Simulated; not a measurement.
# Hg: one candidate of a structure search

The task: take a trial cell of Hg to zero force and stress, then test the end with a random kick.

Computed with an electronic-structure code (DFT PBE, scalar-relativistic, plane waves, PAW, unless a step's input says otherwise).

## 1. The system as given

It takes space group P4/mmm (No. 123, tetragonal). Conventional cell: a = 3.239 Å, b = 3.239 Å, c = 18.000 Å, α = 90.00°, β = 90.00°, γ = 90.00°. Hg (site symmetry 4mm) is surrounded by 5 Hg at 3.01 to 3.24 Å.

Structure file:

```cif
data_structure
_symmetry_space_group_name_H-M 'P4/mmm'
_symmetry_Int_Tables_number 123
_cell_length_a 3.2386
_cell_length_b 3.2386
_cell_length_c 18.0000
_cell_angle_alpha 90.000
_cell_angle_beta 90.000
_cell_angle_gamma 90.000
_cell_volume 188.79
loop_
_atom_site_label
_atom_site_type_symbol
_atom_site_symmetry_multiplicity
_atom_site_Wyckoff_symbol
_atom_site_fract_x
_atom_site_fract_y
_atom_site_fract_z
_atom_site_occupancy
Hg1 Hg 2 h 0.50000 0.50000 0.41629 1
```

Recipe of the guess: random sheet by layer group and Wyckoff sites. Lengths come from tabulated atomic sizes and are only a guess.

Only a and b are periodic; c spans vacuum, so the box's volume, pressure and space group aren't properties of the sheet.

## 2. Probe: one point on a coarse mesh

Input file input.yaml:

```yaml
crystal:
  lattice:
    - [3.238596, 0.0, 0.0]
    - [0.0, 3.238596, 0.0]
    - [0.0, 0.0, 18.0]
  atoms:
    - { symbol: Hg, position: [0.5, 0.5, 0.41628542] }
    - { symbol: Hg, position: [0.5, 0.5, 0.58371458] }
  periodic: [true, true, false]
basis:
  ecutwfc: 420
kpoints:
  mp_grid: { grid: [6, 6, 1] }
hamiltonian:
  xc: pbe
scf:
  occupations: { method: gaussian, width: 0.1 }
  lower_state_search: "off"
output:
  forces: true
  stress: true
  eigenvalues: true
```

On the command line:

```console
dft run input.yaml --threads 1 --pin off --max-ram 2048MiB --backend cpu --events-out ev --progress --plain --runs-dir out
```

The log of the run (excerpt; [...] marks lines left out):

```text
[...]
SCF converged after 7 iterations
Free energy (F): -27626.666228 eV
[...]
E sigma→0 (E₀):  -27626.660337 eV
Entropy (-TS):   -0.011783 eV (-5.892 meV/atom)
Fermi energy:    -3.977362 eV
[...]
--- Forces (eV/Å), atoms counted from 1 ---
  atom   1  Hg     0.00000000     0.00000000    -0.17477572
  atom   2  Hg     0.00000000     0.00000000     0.17477572
[...]
--- 2D stress c σ (N/m, compression-positive) ---
       -0.017549       0.000000       0.000000
        0.000000      -0.017549       0.000000
        0.000000       0.000000       0.000000
  P = ½ c Tr σ = -0.0175 N/m
--- Band table (eV; the first three rows and the last of 10) ---
  k-point 0: bands = ["-118.4136", "-118.4130", "-66.8879", "-66.8650", "-66.8466", "-66.8466", "-66.8449", "-66.8449", "-11.1167", "-11.1020", "-11.0238", "-10.8105", "-10.6061", "-10.2108", "-10.2108", "-9.8581", "-9.8581", "-9.8055", "-9.7696", "-8.1833", "-3.7519", "-0.8597 [...]
  ° read free of the cell's end (the report's vacuum.weakly_bound_levels)
```

Wall time 5.9 s (1 thread of Arm Neoverse V1, shared host); peak memory 0.43 GiB.

From the probe: largest force 0.17 eV/Å, gap on this mesh none (metal). A cheap, loose relaxation comes first.

## 3. Coarse relaxation

input.yaml: that of step 2 with these lines changed.

```diff
@@ -22 +22,6 @@
   eigenvalues: true
+relax:
+  adjacent_minimum: "off"
+  f_tol: 0.04
+  max_steps: 70
+  cell: { stress_2d_tol: 0.16 }
```

On the command line:

```console
dft run input.yaml --threads 1 --pin off --max-ram 2048MiB --backend cpu --events-out ev --progress --plain --runs-dir out
```

The log of the run:

```text
Warning: crystal.periodic: the lattice vector that does not repeat stood 0.000° off the slab's normal, 18.000 Å along it as the deck builds it. The run solves the slab on a vector along the normal, 29.827 Å long, with every atom where it was (on the deck's vector they left 14.99 Å outside them, and the widest stretch free of ions among them is 3.01 Å). A fractional position that the run reports is one of the run's cell, which starts as this one, and not of the deck's: it goes into a deck with that cell's vectors. The slab on that cell runs as it stands in a deck that lists each atom with its symbol and moment, types crystal.periodic and leaves out crystal.checkpoint, crystal.saddle_side, crystal.structure_sha256, crystal.space_group, crystal.setting, crystal.reduce_to_primitive, crystal.supercell, crystal.defects and each atom's wyckoff. Where those keys changed the vectors of the plane, lay the indices of each lattice_plane and lattice_line anew on these rows. Along the normal they count this vector already. An outside_sphere can name other atoms there (type this run's as sites). In the order of the run's atom list the slab is: crystal.lattice: [[3.238596, 0.0, 0.0], [0.0, 3.238596, 0.0], [0.0, 0.0, 29.82744976]]; position: [0.5, 0.5, 0.25121616565585997]; position: [0.5, 0.5, 0.35225480302678075];
Warning: RAYON_NUM_THREADS=1 ignored (pool sized by the plan → 1); use --threads N
crystal.periodic: the lattice vector that does not repeat stood 0.000° off the slab's normal, 18.000 Å along it as the deck builds it. The run solves the slab on a vector along the normal, 29.827 Å long, with every atom where it was (on the deck's vector they left 14.99 Å outside them, and the widest stretch free of ions among them is 3.01 Å). A fractional position that the run reports is one of the run's cell, which starts as this one, and not of the deck's: it goes into a deck with that cell's vectors. The slab on that cell runs as it stands in a deck that lists each atom with its symbol and moment, types crystal.periodic and leaves out crystal.checkpoint, crystal.saddle_side, crystal.structure_sha256, crystal.space_group, crystal.setting, crystal.reduce_to_primitive, crystal.supercell, crystal.defects and each atom's wyckoff. Where those keys changed the vectors of the plane, lay the indices of each lattice_plane and lattice_line anew on these rows. Along the normal they count this vector already. An outside_sphere can name other atoms there (type this run's as sites). In the order of the run's atom list the slab is: crystal.lattice: [[3.238596, 0.0, 0.0], [0.0, 3.238596, 0.0], [0.0, 0.0, 29.82744976]]; position: [0.5, 0.5, 0.25121616565585997]; position: [0.5, 0.5, 0.35225480302678075];
Engine: dft, aarch64-unknown-linux-gnu
Pseudopotentials: kind: paw
Pseudopotential: Hg, paw, valence charge 20, recommended cutoff 420 eV (normal), Hg.paw
Functional definition: PBE
  parameter kappa = 0.804
  parameter beta = 0.06672455060314922
  exchange = pbe_x(kappa = kappa, mu = beta*pi^2/3)
  correlation = pbe_c(beta = beta)
Crystal: 2 atoms, lattice volume = 312.845 Å³
Basis set: ecut = 420 eV, 6187 PW (Γ), exchange–correlation on 48×48×400 points (8 copies of the dense FFT grid, shifted against one another)
Bands: 24, of which v1, the nominal top of the filled ones, is band 20 counted from 1 (19 counted from 0)
Symmetry: 16 space group operations
Space group: P4/mmm (ITA 123), of the structure as read, at distance tolerance 6.8e-5 Å
k-points: 10 of 36
Non-local potential: Hg, projectors of the file, l = 0: 3, l = 1: 2, l = 2: 2, l = 3: 1
PAW form: soft (Blöchl's): semilocal exchange-correlation on the pseudo side does not see the compensation charge
PAW one-centre angular grid: Hg, 590 points (default); XC on 64 Gauss nodes
Initial density: superposition of atomic densities (neutral atoms: chi_scale 0, normalization atom), corrected by the library's trained network
Initial wavefunctions: pseudopotential atomic-orbital guess
Functional: x = pbe(κ = 0.804, μ = 0.2195149727645171), c = pbe(β = 0.06672455060314922)
SCF iter   1: F=—  HF=-27626.662141 eV  |F-HF|=—  |Δ(HF+E_count)|=         —  Δρ=6.24e-4  dr2=6.38e-3  ethr=1.77e-3  ⟨swp⟩=10.9  Hψ=1501  notcnv=0
preconditioner: auto → LDOS  [insulator: Δε(μ)=0.241 eV  Ē_g=9.240 eV  σ=0.100 eV  W_gap=0.61  n_scr=18 (ndim 8)  ℏωp=10.3 eV  f_vac=0.765  D(μ)=2.38/eV (n_scr^D=10)  ε∞_Penn≈2.2  β→1.0]
SCF iter   2: F=—  HF=-27626.666513 eV  |F-HF|=—  |Δ(HF+E_count)|=   4.37e-3  Δρ=5.97e-4  dr2=1.42e-3  ethr=1.60e-5  ⟨swp⟩=3.1  Hψ=661  notcnv=0
SCF iter   3: F=—  HF=-27626.666582 eV  |F-HF|=—  |Δ(HF+E_count)|=   6.93e-5  Δρ=5.65e-4  dr2=1.17e-3  ethr=3.55e-6  ⟨swp⟩=3.1  Hψ=531  notcnv=0  defer=1
SCF iter   4: F=—  HF=-27626.666239 eV  |F-HF|=—  |Δ(HF+E_count)|=   3.43e-4  Δρ=6.49e-5  dr2=1.46e-5  ethr=2.92e-6  ⟨swp⟩=2.8  Hψ=434  notcnv=0  defer=1
SCF iter   5: F=—  HF=-27626.666227 eV  |F-HF|=—  |Δ(HF+E_count)|=   1.20e-5  Δρ=3.33e-5  dr2=1.34e-5  ethr=3.65e-8  ⟨swp⟩=3.2  Hψ=550  notcnv=0  defer=1
SCF iter   6: F=—  HF=-27626.666227 eV  |F-HF|=—  |Δ(HF+E_count)|=   3.19e-7  Δρ=1.03e-5  dr2=5.06e-7  ethr=3.35e-8  ⟨swp⟩=2.4  Hψ=391  notcnv=0  defer=1
iter 7 did not close the SCF: its close was put off until two iterations running show no level that it waits for move by more than its bar (scf_convergence_deferred on its scf_iter line)
SCF iter   7: F=-27626.666228 eV  HF=-27626.666228 eV  |F-HF|=7.42e-8  |Δ(HF+E_count)|=   1.13e-6  Δρ=2.65e-6  dr2=4.56e-8  ethr=2.50e-10  ⟨swp⟩=13.8  Hψ=1440  notcnv=0
iter 8 did not close the SCF: its close was put off until two iterations running show no level that it waits for move by more than its bar (scf_convergence_deferred on its scf_iter line)
SCF iter   8: F=-27626.666228 eV  HF=-27626.666228 eV  |F-HF|=1.23e-8  |Δ(HF+E_count)|=   8.80e-8  Δρ=5.64e-7  dr2=1.37e-9  ethr=1.14e-10  ⟨swp⟩=3.7  Hψ=934  notcnv=0
SCF iter   9: F=-27626.666228 eV  HF=-27626.666228 eV  |F-HF|=1.11e-9  |Δ(HF+E_count)|=   1.18e-8  Δρ=1.06e-7  dr2=5.36e-11  ethr=3.42e-12  ⟨swp⟩=2.7  Hψ=808  notcnv=0
SCF 1 converged in 9 iterations: F = -27626.666228 eV  dr2 = 5.36e-11
relax step   1: F+E_penalty+E_count = -27626.66622834 eV  Δ(F+E_penalty+E_count) = +0.000e0 eV  max|allowed force component| = 1.748e-1 eV/Å  Δτ_max = 0.0000 Å  P = -0.017 N/m  Ω = 312.845 Å³  fix = [c, alpha, beta]  reactions: c +0.000 N/m  (9 SCF iters, dr2 threshold 1.00e-7 eV, accepted)
Crystal: 2 atoms, lattice volume = 312.749 Å³
Initial density: handed on by an earlier stage of this run
Initial wavefunctions: those handed on with the density
iter 1 solved again at ethr=3.40e-6 eV; its pass at ethr=3.10e-3 eV (dr2=1.36e-3 eV) is discarded
SCF iter   1: F=—  HF=-27626.679431 eV  |F-HF|=—  |Δ(HF+E_count)|=         —  Δρ=5.63e-4  dr2=1.28e-3  ethr=3.40e-6  ⟨swp⟩=3.5  Hψ=1396  notcnv=0
preconditioner: auto → LDOS  [insulator: Δε(μ)=0.145 eV  Ē_g=9.178 eV  σ=0.100 eV  W_gap=0.64  n_scr=18 (ndim 8)  ℏωp=10.3 eV  f_vac=0.764  D(μ)=1.59/eV (n_scr^D=8)  ε∞_Penn≈2.3  β→1.0]
SCF iter   2: F=—  HF=-27626.679286 eV  |F-HF|=—  |Δ(HF+E_count)|=   1.45e-4  Δρ=3.45e-4  dr2=2.67e-4  ethr=3.20e-6  ⟨swp⟩=2.4  Hψ=413  notcnv=0
SCF iter   3: F=—  HF=-27626.679357 eV  |F-HF|=—  |Δ(HF+E_count)|=   7.13e-5  Δρ=2.13e-4  dr2=1.58e-4  ethr=6.67e-7  ⟨swp⟩=2.9  Hψ=528  notcnv=0
SCF iter   4: F=—  HF=-27626.679274 eV  |F-HF|=—  |Δ(HF+E_count)|=   8.33e-5  Δρ=3.57e-5  dr2=6.87e-6  ethr=3.95e-7  ⟨swp⟩=2.6  Hψ=434  notcnv=0
SCF iter   5: F=—  HF=-27626.679275 eV  |F-HF|=—  |Δ(HF+E_count)|=   5.82e-7  Δρ=1.12e-5  dr2=1.01e-6  ethr=1.72e-8  ⟨swp⟩=3.0  Hψ=438  notcnv=0
iter 6 did not close the SCF: its close was put off until two iterations running show no level that it waits for move by more than its bar (scf_convergence_deferred on its scf_iter line)
SCF iter   6: F=-27626.679275 eV  HF=-27626.679275 eV  |F-HF|=9.17e-8  |Δ(HF+E_count)|=   2.65e-8  Δρ=2.62e-6  dr2=1.21e-8  ethr=5.00e-10  ⟨swp⟩=10.4  Hψ=1293  notcnv=0
SCF iter   7: F=-27626.679275 eV  HF=-27626.679275 eV  |F-HF|=5.56e-9  |Δ(HF+E_count)|=   8.99e-8  Δρ=4.35e-7  dr2=6.78e-10  ethr=3.04e-11  ⟨swp⟩=3.8  Hψ=801  notcnv=0
SCF 2 converged in 7 iterations: F = -27626.679275 eV  dr2 = 6.78e-10
relax step   2: F+E_penalty+E_count = -27626.67927480 eV  Δ(F+E_penalty+E_count) = -1.305e-2 eV  max|allowed force component| = 1.339e-1 eV/Å  Δτ_max = 0.0423 Å  P = +0.392 N/m  Ω = 312.749 Å³  energy of the carried Pulay correction = +4.689e-6 eV  fix = [c, alpha, beta]  reactions: c +0.000 N/m  (7 SCF iters, dr2 threshold 2.00e-7 eV, accepted)
Crystal: 2 atoms, lattice volume = 319.654 Å³
Basis set: ecut = 420 eV, 6323 PW (Γ), exchange–correlation on 48×48×400 points (8 copies of the dense FFT grid, shifted against one another)
iter 1 solved again at ethr=1.27e-5 eV; its pass at ethr=3.10e-3 eV (dr2=5.09e-3 eV) is discarded
SCF iter   1: F=—  HF=-27626.700560 eV  |F-HF|=—  |Δ(HF+E_count)|=         —  Δρ=1.25e-3  dr2=5.03e-3  ethr=1.27e-5  ⟨swp⟩=3.1  Hψ=1683  notcnv=0
preconditioner: auto → LDOS  [insulator: Δε(μ)=0.165 eV  Ē_g=8.991 eV  σ=0.100 eV  W_gap=0.75  n_scr=22 (ndim 8)  ℏωp=10.2 eV  f_vac=0.751  D(μ)=0.44/eV (n_scr^D=4)  ε∞_Penn≈2.3  β→1.0]
SCF iter   2: F=—  HF=-27626.703472 eV  |F-HF|=—  |Δ(HF+E_count)|=   2.91e-3  Δρ=1.23e-3  dr2=1.31e-2  ethr=1.26e-5  ⟨swp⟩=2.3  Hψ=440  notcnv=0  recentre
SCF iter   3: F=—  HF=-27626.700459 eV  |F-HF|=—  |Δ(HF+E_count)|=   3.01e-3  Δρ=3.88e-4  dr2=5.37e-4  ethr=1.26e-5  ⟨swp⟩=3.4  Hψ=536  notcnv=0
SCF iter   4: F=—  HF=-27626.700568 eV  |F-HF|=—  |Δ(HF+E_count)|=   1.09e-4  Δρ=1.02e-4  dr2=4.22e-5  ethr=1.34e-6  ⟨swp⟩=2.7  Hψ=400  notcnv=0
SCF iter   5: F=—  HF=-27626.700525 eV  |F-HF|=—  |Δ(HF+E_count)|=   4.35e-5  Δρ=2.16e-5  dr2=7.53e-7  ethr=1.06e-7  ⟨swp⟩=2.9  Hψ=438  notcnv=0
SCF iter   6: F=—  HF=-27626.700525 eV  |F-HF|=—  |Δ(HF+E_count)|=   9.39e-7  Δρ=7.97e-6  dr2=2.49e-7  ethr=5.00e-10  ⟨swp⟩=11.3  Hψ=1364  notcnv=0
iter 7 did not close the SCF: its close was put off until two iterations running show no level that it waits for move by more than its bar (scf_convergence_deferred on its scf_iter line)
SCF iter   7: F=-27626.700525 eV  HF=-27626.700525 eV  |F-HF|=1.47e-8  |Δ(HF+E_count)|=   3.66e-8  Δρ=2.72e-6  dr2=2.21e-8  ethr=5.00e-10  ⟨swp⟩=5.9  Hψ=859  notcnv=0
SCF iter   8: F=-27626.700525 eV  HF=-27626.700525 eV  |F-HF|=8.00e-11  |Δ(HF+E_count)|=   2.02e-9  Δρ=1.77e-7  dr2=8.84e-11  ethr=5.52e-11  ⟨swp⟩=2.5  Hψ=860  notcnv=0
SCF 3 converged in 8 iterations: F = -27626.700525 eV  dr2 = 8.84e-11
relax step   3: F+E_penalty+E_count = -27626.70052544 eV  Δ(F+E_penalty+E_count) = -2.125e-2 eV  max|allowed force component| = 2.049e-2 eV/Å  Δτ_max = 0.1956 Å  P = -0.020 N/m  Ω = 319.654 Å³  energy of the carried Pulay correction = -3.277e-4 eV  fix = [c, alpha, beta]  reactions: c +0.000 N/m  (8 SCF iters, dr2 threshold 2.00e-7 eV, accepted)
Initial wavefunctions: pseudopotential atomic-orbital guess (no wavefunctions were taken with the density)
iter 1 solved again at ethr=8.28e-7 eV; its pass at ethr=3.10e-3 eV (dr2=3.31e-4 eV) is discarded
SCF iter   1: F=—  HF=-27626.696908 eV  |F-HF|=—  |Δ(HF+E_count)|=         —  Δρ=1.17e-4  dr2=1.26e-6  ethr=8.28e-7  ⟨swp⟩=4.4  Hψ=2272  notcnv=0
preconditioner: auto → LDOS  [insulator: Δε(μ)=0.181 eV  Ē_g=8.914 eV  σ=0.100 eV  W_gap=0.79  n_scr=22 (ndim 8)  ℏωp=10.2 eV  f_vac=0.752  D(μ)=0.38/eV (n_scr^D=4)  ε∞_Penn≈2.3  β→1.0]
SCF iter   2: F=—  HF=-27626.700835 eV  |F-HF|=—  |Δ(HF+E_count)|=   3.93e-3  Δρ=4.00e-6  dr2=1.89e-7  ethr=3.15e-9  ⟨swp⟩=4.0  Hψ=597  notcnv=0
SCF iter   3: F=—  HF=-27626.700833 eV  |F-HF|=—  |Δ(HF+E_count)|=   2.44e-6  Δρ=3.80e-6  dr2=1.60e-7  ethr=4.73e-10  ⟨swp⟩=2.9  Hψ=420  notcnv=0
SCF iter   4: F=—  HF=-27626.700835 eV  |F-HF|=—  |Δ(HF+E_count)|=   2.47e-6  Δρ=8.61e-7  dr2=5.35e-9  ethr=4.00e-10  ⟨swp⟩=2.9  Hψ=408  notcnv=0
SCF iter   5: F=—  HF=-27626.700835 eV  |F-HF|=—  |Δ(HF+E_count)|=   5.05e-8  Δρ=2.66e-7  dr2=6.47e-10  ethr=1.34e-11  ⟨swp⟩=2.8  Hψ=440  notcnv=0
iter 6 met the thresholds in force, and the SCF goes on: an eigenvalue changes by 2.19 meV, over its tolerance of 1.05 meV (output.eigenvalues, Limitations)
SCF iter   6: F=-27626.700835 eV  HF=-27626.700835 eV  |F-HF|=3.93e-9  |Δ(HF+E_count)|=  6.80e-10  Δρ=1.78e-7  dr2=1.04e-10  ethr=1.00e-12  ⟨swp⟩=10.4  Hψ=1328  notcnv=0
iter 7 met the thresholds in force, and the SCF goes on: an eigenvalue changes by 2.12 meV, over its tolerance of 1.00 meV (output.eigenvalues, Limitations)
SCF iter   7: F=-27626.700835 eV  HF=-27626.700835 eV  |F-HF|=3.14e-9  |Δ(HF+E_count)|=  8.26e-10  Δρ=1.94e-8  dr2=3.12e-12  ethr=1.00e-12  ⟨swp⟩=3.4  Hψ=948  notcnv=0
Mixer restart at iter 7: flushing history
SCF iter   8: F=-27626.700835 eV  HF=-27626.700835 eV  |F-HF|=7.28e-11  |Δ(HF+E_count)|=   3.11e-9  Δρ=3.42e-8  dr2=2.03e-11  ethr=1.00e-12  ⟨swp⟩=4.5  Hψ=906  notcnv=0
SCF 4 converged in 8 iterations: F = -27626.700835 eV  dr2 = 2.03e-11
relax step   4: F+E_penalty+E_count = -27626.70083507 eV  Δ(F+E_penalty+E_count) = -3.096e-4 eV  max|allowed force component| = 2.050e-2 eV/Å  Δτ_max = 0.0000 Å  P = -0.023 N/m  Ω = 319.654 Å³  fix = [c, alpha, beta]  reactions: c +0.000 N/m  stress off target by 2.27e-2 N/m on what of the cell is left free  SCF on the basis re-selected at this cell (its energy is not comparable with the rows above)  (8 SCF iters)
basis re-selected at this cell: Δ(F+E_penalty+E_count) = -3.096e-4 eV, ΔP = -0.003 N/m vs the last step (what re-selecting the basis moved, of the pressure what is left beyond the Pulay correction that the steps carried, after the strain that the cell walked since its last selection, with what the two solves' SCF thresholds leave and, on support functions, any second-order correction that the steps lacked; it is no measure of the basis error at this ecutwfc). This SCF's stress stands 2.27e-2 N/m from its target on what of the cell is left free (relax.cell.stress_2d_tol is 1.60e-1 N/m) and its largest allowed force component is 2.05e-2 eV/Å (relax.f_tol is 4.00e-2 eV/Å): within both
SCF converged after 8 iterations
an eigenvalue changed by more than its tolerance at an iteration that met the thresholds in force, so the SCF went on 2 times, its first undamped step at iteration 7: the last check found none over its tolerance
Free energy (F): -27626.700835 eV
Harris-Foulkes:  -27626.700835 eV  (|F-HF|=7.28e-11)
Internal energy: -27626.698924 eV  (E = F + TS)
E sigma→0 (E₀):  -27626.699879 eV
Entropy (-TS):   -0.001911 eV (-0.956 meV/atom)
Fermi energy:    -3.946554 eV
--- Per-component energies (eV) ---
  E_band       = -1503.618608
  E_kinetic    = 1209.950504
  E_local      = -79306.553532  (includes V_loc(G=0)·N_el)
  E_nonlocal   = 145.598780
  E_hartree    = 38930.320074
  E_xc         = -440.103728
  E_vxc        = -523.115625  (∫ρ·V_xc dr)
  E_paw        = -19891.909524  (= ΣΔE_a)
  E_vpaw       = -890.141288  (= ΣTr[D̂ρ^β])
  E_aug_tail   = 0.001856  (compensation charges beyond the density's cutoff)
  E_ewald      = 31725.996647
  E_smearing   = -0.001911  (= −TS)
  E_closure    = 0.000000  (closes the sum)
  Σ components = -27626.700835   (vs F -27626.700835, Δ=0.00e0)
--- Forces (eV/Å), atoms counted from 1 ---
  atom   1  Hg     0.00000000     0.00000000     0.02050062
  atom   2  Hg     0.00000000     0.00000000    -0.02050062
  max |Σ_I F_I| component: 6.45e-25 eV/Å
--- 2D stress c σ (N/m, compression-positive) ---
       -0.022679      -0.000000       0.000000
       -0.000000      -0.022679       0.000000
        0.000000       0.000000       0.000000
  P = ½ c Tr σ = -0.0227 N/m
--- Band table (eV; the first three rows and the last of 10) ---
  k-point 0: bands = ["-118.2317", "-118.2317", "-66.6900", "-66.6871", "-66.6691", "-66.6691", "-66.6690", "-66.6690", "-10.8684", "-10.8387", "-10.7546", "-10.6686", "-9.9212", "-9.9212", "-9.8218", "-9.8095", "-9.8095", "-9.6580", "-9.6492", "-8.4728", "-3.6516", "-1.2984 (-1.2986°)", "0.0462", "0.4010"]
  k-point 1: bands = ["-118.2316", "-118.2316", "-66.6898", "-66.6869", "-66.6728", "-66.6726", "-66.6689", "-66.6687", "-10.7997", "-10.7605", "-10.5196", "-10.3913", "-10.0884", "-9.9344", "-9.9090", "-9.7995", "-9.7536", "-9.7427", "-9.4742", "-8.1909", "-3.1743", "-0.8783 (-0.8784°)", "0.4319", "0.8010"]
  k-point 2: bands = ["-118.2315", "-118.2315", "-66.6893", "-66.6864", "-66.6802", "-66.6800", "-66.6684", "-66.6682", "-10.7277", "-10.6835", "-10.3667", "-10.2041", "-10.1644", "-9.9377", "-9.9230", "-9.8840", "-9.8444", "-9.7790", "-8.1231", "-7.0811", "-1.9993", "-1.6101", "-0.6520", "0.3153"]
  k-point 9: bands = ["-118.2312", "-118.2311", "-66.6880", "-66.6851", "-66.6828", "-66.6828", "-66.6826", "-66.6826", "-10.6537", "-10.6094", "-10.3757", "-10.3757", "-10.1896", "-10.1896", "-10.1172", "-9.6659", "-9.2847", "-9.2789", "-3.8696", "-2.8626", "-1.5682", "-1.5682", "-0.6279", "-0.6279"]
  ° read free of the cell's end (the report's vacuum.weakly_bound_levels)
--- Relaxed structure (3 steps of the walk, 3 accepted, 1 SCFs on fresh bases) ---
  F+E_penalty+E_count = -27626.70083507 eV   max|allowed force component| = 2.050e-2 eV/Å   (the final SCF, on the basis selected at the relaxed cell)
  cell:  # Å, volume = 319.6540 Å³
    - [3.2736484112948885, 0.0, 0.0]
    - [0.0, 3.2736484112948885, 0.0]
    - [0.0, 0.0, 29.82744976]
  atoms:
    - { symbol: Hg, position: [0.49999999999999994, 0.49999999999999994, 0.24324064799710668] }
    - { symbol: Hg, position: [0.49999999999999994, 0.49999999999999994, 0.360230320685534] }
```

Run time: 25 s. Hardware: 1 thread of Arm Neoverse V1, shared host; peak memory 0.46 GiB.

Relaxation path:

```csv
step,energy from step 1 (eV/cell),largest force component (eV/Å),area (Å²)
1,0.0000,0.1748,10.489
2,-0.0130,0.1339,10.485
3,-0.0343,0.0205,10.717
4,-0.0346,0.0205,10.717
```

Step 1 is the start. The plane-wave basis is chosen anew at step 4, where the geometry repeats and the energy can jump. The program itself set the box along c to 29.8 Å, to cut off the images.

```csv
,before,after
a (Å),3.239,3.274
b (Å),3.239,3.274
γ (°),90.0,90.0
area (Å²/atom),5.24,5.36
thickness between outermost nuclei (Å),3.01,3.49
shortest distance (Å),3.014,3.274
layer group,p4/mmm (No. 61),p4/mmm (No. 61)
```

(Part 1 of 4 ends here.)
